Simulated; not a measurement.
# GeBi2S6: from a guess to a relaxed structure, part 2 of 2

Where does this trial cell of GeBi2S6 go when cell and atoms are let free?

DFT PBE, scalar-relativistic, plane waves, PAW. The steps go on from the part before.

## Step 4: Relaxation on the finer mesh

The end of the coarse run is made exact in the group found at a tolerance of 0.06 Å and reduced to its primitive cell.

Input file input.yaml:

```yaml
crystal:
  lattice:
    - [0.0, 4.5380390995, 4.5380390995]
    - [4.5380390995, 0.0, 4.5380390995]
    - [4.5380390995, 4.5380390995, 0.0]
  atoms:
    - { symbol: Ge, position: [0.0, 0.0, 0.0] }
    - { symbol: Bi, position: [0.25, 0.25, 0.25] }
    - { symbol: Bi, position: [0.75, 0.75, 0.75] }
    - { symbol: S, position: [0.7432332716, 0.2567667284, 0.2567667284] }
    - { symbol: S, position: [0.2567667284, 0.7432332716, 0.2567667284] }
    - { symbol: S, position: [0.2567667284, 0.2567667284, 0.7432332716] }
    - { symbol: S, position: [0.2567667284, 0.7432332716, 0.7432332716] }
    - { symbol: S, position: [0.7432332716, 0.2567667284, 0.7432332716] }
    - { symbol: S, position: [0.7432332716, 0.7432332716, 0.2567667284] }
basis:
  ecutwfc: 420
kpoints:
  mp_grid: { grid: [8, 8, 8] }
hamiltonian:
  xc: pbe
scf:
  occupations: { method: gaussian, width: 0.1 }
output:
  forces: true
  stress: true
  eigenvalues: true
  write_density: true
  write_potential: true
  elf: true
  volumetric_format: npy
relax:
  adjacent_minimum: "off"
  f_tol: 0.01
  max_steps: 80
  cell: { stress_tol: 0.05 }
```

On the command line:

```sh
> dft run input.yaml --threads 1 --pin off --max-ram 2048MiB --backend cpu --events-out ev --progress --plain --runs-dir out
```

Log:

```text
Warning: RAYON_NUM_THREADS=1 ignored (pool sized by the plan → 1); use --threads N
Engine: dft, x86_64-unknown-linux-gnu
Pseudopotentials: kind: paw
Pseudopotential: Ge, paw, valence charge 14, recommended cutoff 420 eV (normal), Ge.paw
Pseudopotential: Bi, paw, valence charge 15, recommended cutoff 420 eV (normal), Bi.paw
Pseudopotential: S, paw, valence charge 6, recommended cutoff 420 eV (normal), S.paw
Functional definition: PBE
  parameter kappa = 0.804
  parameter beta = 0.06672455060314922
  exchange = pbe_x(kappa = kappa, mu = beta*pi^2/3)
  correlation = pbe_c(beta = beta)
Crystal: 9 atoms, lattice volume = 186.911 Å³
Basis set: ecut = 420 eV, 3695 PW (Γ), exchange–correlation on 90×90×90 points (8 copies of the dense FFT grid, shifted against one another)
Bands: 49, of which v1, the nominal top of the filled ones, is band 40 counted from 1 (39 counted from 0)
Symmetry: 48 space group operations
Space group: Fm-3m (ITA 225), of the structure as read, at distance tolerance 5.7e-5 Å
k-points: 29 of 512
Non-local potential: Ge, projectors of the file, l = 0: 2, l = 1: 2, l = 2: 3, l = 3: 1
Non-local potential: Bi, projectors of the file, l = 0: 2, l = 1: 2, l = 2: 2, l = 3: 2
Non-local potential: S, projectors of the file, l = 0: 2, l = 1: 2, l = 2: 2
PAW form: soft (Blöchl's): semilocal exchange-correlation on the pseudo side does not see the compensation charge
PAW one-centre angular grid: Ge, 590 points (default); XC on 64 Gauss nodes
PAW one-centre angular grid: Bi, 590 points (default); XC on 64 Gauss nodes
PAW one-centre angular grid: S, 110 points (default); XC on 64 Gauss nodes
Initial density: superposition of atomic densities (neutral atoms: chi_scale 0, normalization atom), corrected by the library's trained network
Initial wavefunctions: pseudopotential atomic-orbital guess
Functional: x = pbe(κ = 0.804, μ = 0.2195149727645171), c = pbe(β = 0.06672455060314922)
SCF iter   1: F=—  HF=-34498.440031 eV  |F-HF|=—  |Δ(HF+E_count)|=         —  Δρ=5.77e-3  dr2=6.12e-2  ethr=1.77e-3  ⟨swp⟩=9.3  Hψ=6182  notcnv=0
preconditioner: auto → Kerker (q_TF=auto, 2.368 Å⁻¹)  [metal: Δε(μ)=0.002 eV  Ē_g=8.085 eV  σ=0.100 eV  W_gap=0.01  n_scr=50 (ndim 8)  ℏωp=19.2 eV  f_vac=0.000  D(μ)=6.90/eV (n_scr^D=58)]
SCF iter   2: F=—  HF=-34498.425682 eV  |F-HF|=—  |Δ(HF+E_count)|=   1.43e-2  Δρ=2.96e-3  dr2=2.05e-2  ethr=7.65e-5  ⟨swp⟩=1.0  Hψ=1653  notcnv=0
SCF iter   3: F=—  HF=-34498.420837 eV  |F-HF|=—  |Δ(HF+E_count)|=   4.85e-3  Δρ=8.34e-4  dr2=1.54e-3  ethr=2.56e-5  ⟨swp⟩=2.0  Hψ=2353  notcnv=0
SCF iter   4: F=—  HF=-34498.419808 eV  |F-HF|=—  |Δ(HF+E_count)|=   1.03e-3  Δρ=4.46e-4  dr2=5.07e-4  ethr=1.92e-6  ⟨swp⟩=2.0  Hψ=2458  notcnv=0
SCF iter   5: F=—  HF=-34498.419764 eV  |F-HF|=—  |Δ(HF+E_count)|=   4.44e-5  Δρ=1.58e-4  dr2=7.81e-5  ethr=6.34e-7  ⟨swp⟩=2.0  Hψ=2119  notcnv=0
SCF iter   6: F=—  HF=-34498.419907 eV  |F-HF|=—  |Δ(HF+E_count)|=   1.43e-4  Δρ=6.49e-5  dr2=8.62e-6  ethr=9.76e-8  ⟨swp⟩=2.0  Hψ=2405  notcnv=0
SCF iter   7: F=—  HF=-34498.419911 eV  |F-HF|=—  |Δ(HF+E_count)|=   3.84e-6  Δρ=1.92e-5  dr2=7.75e-7  ethr=1.08e-8  ⟨swp⟩=2.0  Hψ=2535  notcnv=0
SCF iter   8: F=-34498.419911 eV  HF=-34498.419911 eV  |F-HF|=9.05e-8  |Δ(HF+E_count)|=   3.46e-7  Δρ=8.26e-6  dr2=8.72e-8  ethr=1.25e-10  ⟨swp⟩=12.8  Hψ=11143  notcnv=0
SCF 1 converged in 8 iterations: F = -34498.419911 eV  dr2 = 8.72e-8
relax step   1: F+E_penalty+E_count = -34498.41991108 eV  Δ(F+E_penalty+E_count) = +0.000e0 eV  max|allowed force component| = 3.044e-3 eV/Å  Δτ_max = 0.0000 Å  P = -0.167 GPa  Ω = 186.911 Å³  (8 SCF iters, dr2 threshold 1.00e-7 eV, accepted)
Crystal: 9 atoms, lattice volume = 186.015 Å³
Initial density: handed on by an earlier stage of this run
Initial wavefunctions: those handed on with the density
iter 1 solved again at ethr=1.65e-7 eV; its pass at ethr=3.10e-3 eV (dr2=1.32e-4 eV) is discarded
SCF iter   1: F=—  HF=-34498.419979 eV  |F-HF|=—  |Δ(HF+E_count)|=         —  Δρ=1.62e-4  dr2=1.08e-4  ethr=1.65e-7  ⟨swp⟩=2.7  Hψ=6449  notcnv=0
preconditioner: auto → Kerker (q_TF=auto, 2.370 Å⁻¹)  [metal: Δε(μ)=0.019 eV  Ē_g=8.098 eV  σ=0.100 eV  W_gap=0.11  n_scr=50 (ndim 8)  ℏωp=19.3 eV  f_vac=0.000  D(μ)=7.38/eV (n_scr^D=58)]
SCF iter   2: F=—  HF=-34498.419968 eV  |F-HF|=—  |Δ(HF+E_count)|=   1.13e-5  Δρ=9.48e-5  dr2=3.95e-5  ethr=1.35e-7  ⟨swp⟩=1.0  Hψ=1421  notcnv=0
SCF iter   3: F=—  HF=-34498.420066 eV  |F-HF|=—  |Δ(HF+E_count)|=   9.77e-5  Δρ=3.22e-5  dr2=3.42e-6  ethr=4.93e-8  ⟨swp⟩=2.0  Hψ=2576  notcnv=0
SCF iter   4: F=—  HF=-34498.420065 eV  |F-HF|=—  |Δ(HF+E_count)|=   1.04e-6  Δρ=1.55e-5  dr2=6.73e-7  ethr=4.27e-9  ⟨swp⟩=2.0  Hψ=2553  notcnv=0
iter 5 did not close the SCF: its close was put off for the readings that it lacked (scf_convergence_deferred on its scf_iter line)
SCF iter   5: F=-34498.420065 eV  HF=-34498.420065 eV  |F-HF|=2.37e-8  |Δ(HF+E_count)|=   1.41e-7  Δρ=4.32e-6  dr2=3.88e-8  ethr=8.41e-10  ⟨swp⟩=2.0  Hψ=1935  notcnv=0
SCF iter   6: F=-34498.420065 eV  HF=-34498.420065 eV  |F-HF|=1.51e-9  |Δ(HF+E_count)|=   2.98e-8  Δρ=1.17e-6  dr2=4.30e-9  ethr=4.85e-11  ⟨swp⟩=6.2  Hψ=8825  notcnv=0
SCF 2 converged in 6 iterations: F = -34498.420065 eV  dr2 = 4.30e-9
relax step   2: F+E_penalty+E_count = -34498.42006499 eV  Δ(F+E_penalty+E_count) = -1.539e-4 eV  max|allowed force component| = 1.337e-2 eV/Å  Δτ_max = 0.0030 Å  P = +0.102 GPa  Ω = 186.015 Å³  energy of the carried Pulay correction = +1.195e-4 eV  (6 SCF iters, dr2 threshold 6.93e-8 eV, accepted)
Crystal: 9 atoms, lattice volume = 186.419 Å³
iter 1 solved again at ethr=3.92e-8 eV; its pass at ethr=3.10e-3 eV (dr2=3.13e-5 eV) is discarded
SCF iter   1: F=—  HF=-34498.420092 eV  |F-HF|=—  |Δ(HF+E_count)|=         —  Δρ=8.86e-5  dr2=2.53e-5  ethr=3.92e-8  ⟨swp⟩=2.7  Hψ=6441  notcnv=0
preconditioner: auto → Kerker (q_TF=auto, 2.370 Å⁻¹)  [metal: Δε(μ)=0.017 eV  Ē_g=8.090 eV  σ=0.100 eV  W_gap=0.10  n_scr=50 (ndim 8)  ℏωp=19.2 eV  f_vac=0.000  D(μ)=7.38/eV (n_scr^D=58)]
SCF iter   2: F=—  HF=-34498.420224 eV  |F-HF|=—  |Δ(HF+E_count)|=   1.32e-4  Δρ=5.30e-5  dr2=9.68e-6  ethr=3.16e-8  ⟨swp⟩=1.0  Hψ=1421  notcnv=0
SCF iter   3: F=—  HF=-34498.420222 eV  |F-HF|=—  |Δ(HF+E_count)|=   1.86e-6  Δρ=1.29e-5  dr2=5.86e-7  ethr=1.21e-8  ⟨swp⟩=2.0  Hψ=1878  notcnv=0
SCF iter   4: F=—  HF=-34498.420222 eV  |F-HF|=—  |Δ(HF+E_count)|=   6.62e-8  Δρ=6.95e-6  dr2=1.31e-7  ethr=7.33e-10  ⟨swp⟩=2.0  Hψ=2501  notcnv=0
iter 5 did not close the SCF: its close was put off for the readings that it lacked (scf_convergence_deferred on its scf_iter line)
SCF iter   5: F=-34498.420222 eV  HF=-34498.420222 eV  |F-HF|=6.76e-9  |Δ(HF+E_count)|=   1.21e-8  Δρ=2.70e-6  dr2=1.57e-8  ethr=1.64e-10  ⟨swp⟩=2.0  Hψ=2557  notcnv=0
SCF iter   6: F=-34498.420222 eV  HF=-34498.420222 eV  |F-HF|=1.89e-10  |Δ(HF+E_count)|=   1.01e-8  Δρ=6.56e-7  dr2=1.55e-9  ethr=1.96e-11  ⟨swp⟩=5.3  Hψ=8318  notcnv=0
SCF 3 converged in 6 iterations: F = -34498.420222 eV  dr2 = 1.55e-9
relax step   3: F+E_penalty+E_count = -34498.42022229 eV  Δ(F+E_penalty+E_count) = -1.573e-4 eV  max|allowed force component| = 1.675e-3 eV/Å  Δτ_max = 0.0022 Å  P = +0.005 GPa  Ω = 186.419 Å³  energy of the carried Pulay correction = +6.556e-5 eV  (6 SCF iters, dr2 threshold 2.60e-8 eV, accepted)
Initial wavefunctions: pseudopotential atomic-orbital guess (no wavefunctions were taken with the density)
iter 1 solved again at ethr=1.64e-7 eV; its pass at ethr=3.10e-3 eV (dr2=1.31e-4 eV) is discarded
SCF iter   1: F=—  HF=-34498.420045 eV  |F-HF|=—  |Δ(HF+E_count)|=         —  Δρ=2.72e-6  dr2=4.80e-9  ethr=1.64e-7  ⟨swp⟩=3.1  Hψ=10152  notcnv=0
eigensolver tolerance schedule: the retry pair's looser diagonalisation over-reported the residual by 27273.60 of it (diagonalisation noise at an unbounded share of the residual, at the tolerance the schedule requests for it); recorded, not acted on — ethr = c·dr2/N_el stays at c = 1.0e-1
preconditioner: auto → Kerker (q_TF=auto, 2.370 Å⁻¹)  [metal: Δε(μ)=0.018 eV  Ē_g=8.090 eV  σ=0.100 eV  W_gap=0.10  n_scr=50 (ndim 8)  ℏωp=19.2 eV  f_vac=0.000  D(μ)=7.39/eV (n_scr^D=58)]
SCF iter   2: F=—  HF=-34498.420158 eV  |F-HF|=—  |Δ(HF+E_count)|=   1.13e-4  Δρ=1.37e-6  dr2=1.74e-9  ethr=6.00e-12  ⟨swp⟩=3.8  Hψ=3877  notcnv=0
SCF iter   3: F=—  HF=-34498.420158 eV  |F-HF|=—  |Δ(HF+E_count)|=  9.39e-10  Δρ=5.31e-7  dr2=4.13e-10  ethr=2.18e-12  ⟨swp⟩=2.2  Hψ=1909  notcnv=0
iter 4 did not close the SCF: its close was put off for the readings that it lacked (scf_convergence_deferred on its scf_iter line)
SCF iter   4: F=-34498.420158 eV  HF=-34498.420158 eV  |F-HF|=1.46e-11  |Δ(HF+E_count)|=  1.96e-10  Δρ=1.44e-7  dr2=5.90e-11  ethr=1.00e-12  ⟨swp⟩=2.0  Hψ=2441  notcnv=0
iter 5 did not close the SCF: its close was put off for the readings that it lacked (scf_convergence_deferred on its scf_iter line)
SCF iter   5: F=-34498.420158 eV  HF=-34498.420158 eV  |F-HF|=7.28e-12  |Δ(HF+E_count)|=  7.28e-12  Δρ=7.27e-8  dr2=1.84e-11  ethr=1.00e-12  ⟨swp⟩=2.0  Hψ=1566  notcnv=0
iter 6 did not close the SCF: its close was put off for the readings that it lacked (scf_convergence_deferred on its scf_iter line)
SCF iter   6: F=-34498.420158 eV  HF=-34498.420158 eV  |F-HF|=7.28e-12  |Δ(HF+E_count)|=    0.00e0  Δρ=3.10e-8  dr2=2.57e-12  ethr=1.00e-12  ⟨swp⟩=1.0  Hψ=1421  notcnv=0
iter 7 did not close the SCF: its close was put off for the readings that it lacked (scf_convergence_deferred on its scf_iter line)
SCF iter   7: F=-34498.420158 eV  HF=-34498.420158 eV  |F-HF|=1.46e-11  |Δ(HF+E_count)|=  7.28e-12  Δρ=6.15e-9  dr2=1.42e-13  ethr=1.00e-12  ⟨swp⟩=1.0  Hψ=1421  notcnv=0
SCF iter   8: F=-34498.420158 eV  HF=-34498.420158 eV  |F-HF|=1.46e-11  |Δ(HF+E_count)|=  7.28e-12  Δρ=2.36e-9  dr2=1.39e-14  ethr=1.00e-12  ⟨swp⟩=3.5  Hψ=4923  notcnv=0
SCF 4 converged in 8 iterations: F = -34498.420158 eV  dr2 = 1.39e-14
relax step   4: F+E_penalty+E_count = -34498.42015827 eV  Δ(F+E_penalty+E_count) = +6.401e-5 eV  max|allowed force component| = 1.678e-3 eV/Å  Δτ_max = 0.0000 Å  P = +0.005 GPa  Ω = 186.419 Å³  stress off target by 4.87e-3 GPa  SCF on the basis re-selected at this cell (its energy is not comparable with the rows above)  (8 SCF iters)
basis re-selected at this cell: Δ(F+E_penalty+E_count) = +6.401e-5 eV, ΔP = +0.000 GPa vs the last step (what re-selecting the basis moved, of the pressure what is left beyond the Pulay correction that the steps carried, after the strain that the cell walked since its last selection, with what the two solves' SCF thresholds leave and, on support functions, any second-order correction that the steps lacked; it is no measure of the basis error at this ecutwfc). This SCF's stress stands 4.87e-3 GPa from its target on what of the cell is left free (relax.cell.stress_tol is 5.00e-2 GPa) and its largest allowed force component is 1.68e-3 eV/Å (relax.f_tol is 1.00e-2 eV/Å): within both
SCF converged after 8 iterations
Free energy (F): -34498.420158 eV
Harris-Foulkes:  -34498.420158 eV  (|F-HF|=1.46e-11)
Internal energy: -34498.383232 eV  (E = F + TS)
E sigma→0 (E₀):  -34498.401695 eV
Entropy (-TS):   -0.036926 eV (-4.103 meV/atom)
Fermi energy:    8.909848 eV
--- Per-component energies (eV) ---
  E_band       = -289.101290
  E_kinetic    = 1345.268401
  E_local      = -6176.262031  (includes V_loc(G=0)·N_el)
  E_nonlocal   = 1720.017503
  E_hartree    = 2307.861150
  E_xc         = -957.262533
  E_vxc        = -872.992567  (∫ρ·V_xc dr)
  E_paw        = -26950.597305  (= ΣΔE_a)
  E_vpaw       = -920.854285  (= ΣTr[D̂ρ^β])
  E_aug_tail   = -0.000604  (compensation charges beyond the density's cutoff)
  E_ewald      = -5787.407813
  E_smearing   = -0.036926  (= −TS)
  E_closure    = 0.000000  (closes the sum)
  Σ components = -34498.420158   (vs F -34498.420158, Δ=0.00e0)
--- Forces (eV/Å), atoms counted from 1 ---
  atom   1  Ge     0.00000000    -0.00000000    -0.00000000
  atom   2  Bi    -0.00000000    -0.00000000     0.00000000
  atom   3  Bi     0.00000000     0.00000000    -0.00000000
  atom   4  S      0.00167809    -0.00000000    -0.00000000
  atom   5  S     -0.00000000     0.00167809    -0.00000000
  atom   6  S      0.00000000    -0.00000000     0.00167809
  atom   7  S     -0.00167809     0.00000000     0.00000000
  atom   8  S      0.00000000    -0.00167809     0.00000000
  atom   9  S     -0.00000000     0.00000000    -0.00167809
  max |Σ_I F_I| component: 1.21e-17 eV/Å
--- Stress (GPa, compression-positive) ---
        0.004867       0.000000       0.000000
        0.000000       0.004867       0.000000
        0.000000       0.000000       0.004867
  P = ⅓ Tr σ = 0.0049 GPa (0.049 kbar)
--- Band table (eV; the first three rows and the last of 29) ---
  k-point 0: bands = ["-15.4826", "-15.4826", "-15.4190", "-15.4190", "-15.4190", "-14.7046", "-14.7046", "-14.7002", "-14.7002", "-14.7002", "-14.6928", "-14.6928", "-14.6928", "-14.6910", "-14.6910", "-6.0270", "-3.2600", "-3.2600", "-3.2600", "-2.1908", "-2.1908", "-1.7284", "-1.3149", "0.7411", "3.4158", "3.4158", "3.4158", "3.5027", "3.5027", "3.5027", "7.7467", "7.7467", "7.7467", "7.7840", "7.7840", "7.7840", "9.0230", "9.0230", "9.4619", "9.4619", "9.4619", "9.7239", "12.4829", "12.4829", "12.4829", "12.6888", "12.6888", "12.6888", "14.0078"]
  k-point 1: bands = ["-15.4826", "-15.4826", "-15.4190", "-15.4190", "-15.4190", "-14.7040", "-14.7040", "-14.6999", "-14.6999", "-14.6999", "-14.6930", "-14.6930", "-14.6930", "-14.6915", "-14.6915", "-5.9637", "-3.4232", "-3.2379", "-3.2379", "-2.2513", "-2.2513", "-1.7732", "-1.3221", "0.8318", "3.5141", "3.5141", "3.6099", "3.6505", "3.6505", "3.7099", "7.4009", "7.5089", "7.5089", "7.7971", "7.8085", "7.8085", "8.8362", "8.8362", "9.3488", "9.3488", "9.3738", "10.1407", "11.8998", "12.1307", "12.3519", "12.3519", "12.5594", "12.5594", "14.2598"]
  k-point 2: bands = ["-15.4826", "-15.4826", "-15.4190", "-15.4190", "-15.4190", "-14.7025", "-14.7025", "-14.6990", "-14.6989", "-14.6989", "-14.6937", "-14.6936", "-14.6936", "-14.6929", "-14.6929", "-5.7803", "-3.8277", "-3.1723", "-3.1723", "-2.4060", "-2.4060", "-1.8388", "-1.3863", "1.1024", "3.7698", "3.7979", "3.7979", "4.0438", "4.0438", "4.5003", "6.9174", "6.9174", "6.9246", "7.7978", "7.7978", "7.9448", "8.3749", "8.3749", "9.1381", "9.1928", "9.1928", "10.5656", "10.8003", "11.0500", "12.1457", "12.1457", "12.2831", "12.2831", "14.0527"]
  k-point 28: bands = ["-15.4826", "-15.4825", "-15.4190", "-15.4190", "-15.4190", "-14.7010", "-14.7010", "-14.6983", "-14.6981", "-14.6956", "-14.6956", "-14.6943", "-14.6943", "-14.6941", "-14.6940", "-5.0297", "-3.9876", "-3.8933", "-3.8933", "-2.6124", "-2.5037", "-1.5349", "-1.5349", "1.9349", "4.3387", "4.7577", "4.7577", "5.3202", "5.3202", "6.0015", "6.1633", "6.2120", "6.3773", "6.8997", "6.8997", "7.6150", "7.6150", "7.6383", "8.2417", "8.4171", "8.4171", "9.8263", "9.8556", "10.1674", "10.5360", "11.2092", "11.2092", "12.9576", "15.4909"]
--- Relaxed structure (3 steps of the walk, 3 accepted, 1 SCFs on fresh bases) ---
  F+E_penalty+E_count = -34498.42015827 eV   max|allowed force component| = 1.678e-3 eV/Å   (the final SCF, on the basis selected at the relaxed cell)
  cell:  # Å, volume = 186.4187 Å³
    - [-2.547686016447792e-35, 4.534051778510118, 4.534051778510118]
    - [4.534051778510118, -1.9107645123358464e-34, 4.534051778510118]
    - [4.534051778510118, 4.534051778510118, 3.821529024671693e-35]
  atoms:
    - { symbol: Ge, position: [-5.3092053819993796e-21, -1.592761614599811e-20, 5.3092053819993796e-21] }
    - { symbol: Bi, position: [0.25, 0.25, 0.25] }
    - { symbol: Bi, position: [0.75, 0.75, 0.75] }
    - { symbol: S, position: [0.7431397504266875, 0.2568602495733124, 0.2568602495733124] }
    - { symbol: S, position: [0.2568602495733124, 0.7431397504266875, 0.2568602495733124] }
    - { symbol: S, position: [0.2568602495733124, 0.2568602495733124, 0.7431397504266875] }
    - { symbol: S, position: [0.2568602495733122, 0.7431397504266877, 0.7431397504266877] }
    - { symbol: S, position: [0.7431397504266877, 0.2568602495733122, 0.7431397504266877] }
    - { symbol: S, position: [0.7431397504266877, 0.7431397504266877, 0.2568602495733122] }
```

It took 67 s on 1 thread of Intel Xeon Platinum 8259CL at 2.50GHz (Skylake/Cascade Lake), shared host; peak memory 0.82 GiB.

Relaxation path:

```csv
step,E - E(step 1) (eV/cell),largest force component (eV/Å),pressure (GPa),volume (Å³)
1,0.0000,0.0030,-0.17,186.91
2,-0.0002,0.0134,0.10,186.01
3,-0.0003,0.0017,0.00,186.42
4,-0.0002,0.0017,0.00,186.42
```

Step 1 is the start. Step 4 repeats the geometry before it on a plane-wave basis chosen anew for that cell, so its energy need not be comparable with the rows above.

Lengths and angles in the start's conventional setting:

|  | before | after | change |
| --- | --- | --- | --- |
| a (Å) | 9.076 | 9.068 | -0.1 % |
| b (Å) | 9.076 | 9.068 | -0.1 % |
| c (Å) | 9.076 | 9.068 | -0.1 % |
| volume (Å³/atom) | 20.77 | 20.71 | -0.3 % |
| shortest distance (Å) | 2.330 | 2.329 | -0.1 % |
| space group (0.01 Å) | Fm-3m | Fm-3m | same |

Forces and stress were held to the start's 48 operations: a distortion of lower symmetry was not tested.

The maps below are laid out on this run's own conventional cell (a, b, c = 9.068, 9.068, 9.068 Å).

Density in a lattice plane of the grid's cell (edges 9.07 and 9.07 Å, at 0.000 of the third edge), which holds Ge and S.

Ten even steps from '0' (0.03 e/Å³) to '9' (56.94 e/Å³):
```
100000000000000000000000
000000000000000000000000
000000000000000000000000
000000000000000000000000
000000000000000000000000
000000000000000000000000
000000000000000000000000
000000000000000000000000
000000000000100000000000
000000000002920000000000
000000000000100000000000
000000000000000000000000
000000000000000000000000
000000000000000000000000
000000000000000000000000
000000000000000000000000
000000000000000000000000
000000000000000000000000
100000000000000000000000
920000000000000000000002
```
Columns run along the first of these edges and rows up along the second, over one cell in 24 and 20 even steps from the bottom left corner. Atoms in the plane (fractional): Ge at (0.00, 0.00), Ge at (0.50, 0.50), S at (0.26, 1.00), S at (0.76, 0.50), S at (0.00, 0.26), S at (0.50, 0.76), S at (0.24, 0.50), S at (0.74, 0.00), S at (0.00, 0.74), S at (0.50, 0.24).

ELF in the same plane.

Ten even steps from '0' (0.01) to '9' (0.87):
```
013698689710001798689631
443258997214541279985234
985113541279997214531158
789510002798589720001598
049830003894049830003894
589720001598789510002798
997214531158985113541279
541279985234443258997214
001798689631013698689710
002893059730303795039820
001798689631013698689710
541279985234443258997214
997214531158985113541279
589720001598789510002798
049830003894049830003894
789510002798589720001598
985113541279997214531158
443258997214541279985234
013698689710001798689631
303795039820002893059730
```
Columns run along the first of these edges and rows up along the second, over one cell in 24 and 20 even steps from the bottom left corner. Atoms in the plane (fractional): Ge at (0.00, 0.00), Ge at (0.50, 0.50), S at (0.26, 1.00), S at (0.76, 0.50), S at (0.00, 0.26), S at (0.50, 0.76), S at (0.24, 0.50), S at (0.74, 0.00), S at (0.00, 0.74), S at (0.50, 0.24).

Both are smooth fields of the valence electrons: close to the nuclei they are not physical.

Outside the cores ELF peaks at 0.88 in the shell around S, 0.8 Å from S.

## Step 5: What came out

This closing draws on all 2 parts. Changes of volume or cell count from the first structure of part 1.

```
                              quantity                                                                      value
symmetry at the end (tolerance 0.05 Å)                                                space group Fm-3m (No. 225)
                     conventional cell  a = 9.068 Å, b = 9.068 Å, c = 9.068 Å, α = 90.00°, β = 90.00°, γ = 90.00°
                                volume                                                              20.71 Å³/atom
              energy over the elements                                                              +0.23 eV/atom
                       gap on the mesh                                                               none (metal)
```

The space group Fm-3m (No. 225) is kept, and the volume per atom grows by 2.0 % from the first guess. The formation energy is positive, so the separate elements lie lower. No finished test with a distortion of lower symmetry is shown, so the end may be a saddle point. Spin-orbit coupling is left out for Bi.
